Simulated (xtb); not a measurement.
**C2H6BNO (SMILES BNC(C)=O): GFN1-xTB (hess scc accuracy 0.05)**

We compute the harmonic vibrations of C2H6BNO. 

The results are computed with xtb 6.7.1.

7 further runs of the same task are left out: 7 set aside as unsound or not needed.

**1. The structure to begin with**

C2H6BNO has 11 atoms, charge 0, and is taken as a singlet. As SMILES, `BNC(C)=O`. Geometry: optimised at GFN1-xTB. This is one conformer, not always the lowest.

Bond lengths: B1–N2 1.419 Å, N2–C3 1.391 Å, C3–C4 1.513 Å, C3–O5 1.201 Å, B1–H6 1.183 Å, B1–H7 1.177 Å, N2–H8 1.009 Å, C4–H9 1.089 Å, C4–H10 1.089 Å, C4–H11 1.088 Å. Some angles: B1–N2–C3 125.0°, N2–C3–C4 113.1°, N2–C3–O5 123.4°, C4–C3–O5 123.5°, B1–N2–H8 120.4°, C3–N2–H8 114.6°, N2–B1–H6 117.2°, N2–B1–H7 119.6°, C3–C4–H9 109.7°, C3–C4–H10 109.9°.

**2. Vibrational wavenumbers at GFN1-xTB (hess scc accuracy 0.05)**

input.inp reads:

```
$hess
   sccacc=0.05
$end
```

struc.tmol reads:

```
$coord
     -1.876138993790      2.749192463367      2.054623626261  b
     -1.204095692089      0.646720971631      0.533091739757  n
      1.255288372805     -0.032408803037     -0.097339792679  c
      1.387304639872     -2.361061614630     -1.750812357205  c
      3.085677097118      1.114314803908      0.598117215705  o
     -4.053575920890      3.087906973945      2.427428796127  h
     -0.283288843343      4.062344250108      2.880622915335  h
     -2.551054679200     -0.493426388401     -0.186818324681  h
      0.389963883078     -2.015562987265     -3.518084228955  h
      0.495486189877     -3.950755922449     -0.794799910756  h
      3.354433946562     -2.807282644438     -2.146029678909  h
$end
```

On the command line:

```console
xtb struc.tmol --hess --gfn 1 --input input.inp -P 1 > xtb.out
```

The program printed:

```text
* xtb version 6.7.1
[...]
          :  # basis functions                  32          :
[...]
          :  # electrons                        28          :
[...]
          :  Hamiltonian                  GFN1-xTB          :
[...]
          :  net charge                          0          :
          :  unpaired electrons                  0          :
[...]
   *** convergence criteria satisfied after 11 iterations ***
[...]
         ::                     SUMMARY                     ::
         :::::::::::::::::::::::::::::::::::::::::::::::::::::
         :: total energy             -16.768105130508 Eh    ::
         :: gradient norm              0.000061577751 Eh/a0 ::
         :: HOMO-LUMO gap              4.611288240974 eV    ::
         ::.................................................::
         :: SCC energy               -16.953721417244 Eh    ::
         :: -> electrostatic           0.065120339971 Eh    ::
         :: repulsion energy           0.188722934815 Eh    ::
         :: dispersion energy         -0.003106648079 Eh    ::
         :: halogen bond corr.         0.000000000000 Eh    ::
         :: add. restraining           0.000000000000 Eh    ::
         :: total charge              -0.000000000000 e     ::
         :::::::::::::::::::::::::::::::::::::::::::::::::::::
[...]
        14        2.0000           -0.4508743             -12.2689 (HOMO)
        15                         -0.2814127              -7.6576 (LUMO)
[...]
     #   Z sym  total        # sym  WBO       # sym  WBO       # sym  WBO
 ---------------------------------------------------------------------------
     1   5 b    3.253 --     2 n    1.228     7 h    0.976     6 h    0.969
     2   7 n    3.396 --     1 b    1.228     3 c    1.104     8 h    0.926
                             5 o    0.112
     3   6 c    3.882 --     5 o    1.737     2 n    1.104     4 c    0.985
     4   6 c    3.994 --     3 c    0.985    11 h    0.982    10 h    0.972
                             9 h    0.971
     5   8 o    1.983 --     3 c    1.737     2 n    0.112
     6   1 h    0.996 --     1 b    0.969
     7   1 h    1.004 --     1 b    0.976
     8   1 h    0.966 --     2 n    0.926
     9   1 h    1.001 --     4 c    0.971
    10   1 h    1.001 --     4 c    0.972
    11   1 h    1.003 --     4 c    0.982
[...]
 projected vibrational frequencies (cm⁻¹)
eigval :       -0.00    -0.00    -0.00     0.00     0.00     0.00
Molecule has the following symmetry elements: (sigma)
It seems to be the Cs point group
eigval :       90.50   116.26   255.50   330.62   411.00   569.16
eigval :      600.57   731.33   809.30   880.41   967.23   993.06
eigval :     1019.10  1121.40  1185.78  1239.61  1343.13  1377.81
eigval :     1440.21  1442.97  1806.31  2574.68  2640.14  3039.20
eigval :     3084.79  3106.44  3506.66
[...]
         ::                  THERMODYNAMIC                  ::
         :::::::::::::::::::::::::::::::::::::::::::::::::::::
         :: total free energy         -16.713810004246 Eh   ::
         ::.................................................::
         :: total energy              -16.768105130508 Eh   ::
         :: zero point energy           0.083570432962 Eh   ::
         :: G(RRHO) w/o ZPVE           -0.029275306700 Eh   ::
         :: G(RRHO) contrib.            0.054295126262 Eh   ::
         :::::::::::::::::::::::::::::::::::::::::::::::::::::
[...]
          | TOTAL ENERGY              -16.768105130508 Eh   |
          | TOTAL ENTHALPY            -16.677367691862 Eh   |
          | TOTAL FREE ENERGY         -16.713810004246 Eh   |
          | GRADIENT NORM               0.000061632923 Eh/α |
[...]
```

Standard error:

```text
normal termination of xtb
```

It also wrote vibspectrum:

```text
$vibrational spectrum
#  mode     symmetry     wave number   IR intensity    selection rules
#                         cm**(-1)      (km*mol⁻¹)        IR
     1                      -0.00         0.00000          -
     2                      -0.00         0.00000          -
     3                      -0.00         0.00000          -
     4                       0.00         0.00000          -
     5                       0.00         0.00000          -
     6                       0.00         0.00000          -
     7        a             90.50         0.00920         NO
     8        a            116.26         0.46883         YES
     9        a            255.50         1.57544         YES
    10        a            330.62         2.81603         YES
    11        a            411.00         6.98271         YES
    12        a            569.16        34.05871         YES
    13        a            600.57        14.41044         YES
    14        a            731.33       130.61643         YES
    15        a            809.30         0.89411         YES
    16        a            880.41        71.58393         YES
    17        a            967.23         9.65875         YES
    18        a            993.06        61.44178         YES
    19        a           1019.10        33.49872         YES
    20        a           1121.40         6.11987         YES
    21        a           1185.78       162.79430         YES
    22        a           1239.61        49.94489         YES
    23        a           1343.13        50.79581         YES
    24        a           1377.81       673.17066         YES
    25        a           1440.21        10.66820         YES
    26        a           1442.97        14.02797         YES
    27        a           1806.31       452.53802         YES
    28        a           2574.68       114.73058         YES
    29        a           2640.14       108.31213         YES
    30        a           3039.20         0.56420         YES
    31        a           3084.79         4.68079         YES
    32        a           3106.44         3.53509         YES
    33        a           3506.66         4.31260         YES
$end
```

It took 1.4 s on 1 thread of Intel Xeon at 2.50GHz (Skylake/Cascade Lake), shared host.

**3. Outcome**

At GFN1-xTB (hess scc accuracy 0.05):

| quantity | value |
| --- | --- |
| total energy | -16.76811 Eh |
| dipole moment | 5.21 D |
| HOMO energy | -12.27 eV |
| LUMO energy | -7.66 eV |
| HOMO–LUMO gap | 4.61 eV |
| dispersion energy | -8.16 kJ/mol |
| lowest harmonic wavenumber | 90 cm⁻¹ |
| highest harmonic wavenumber | 3507 cm⁻¹ |
| zero-point energy | 219.4 kJ/mol |

**Reading.** All 27 modes are real, so the shape is a minimum at this level.
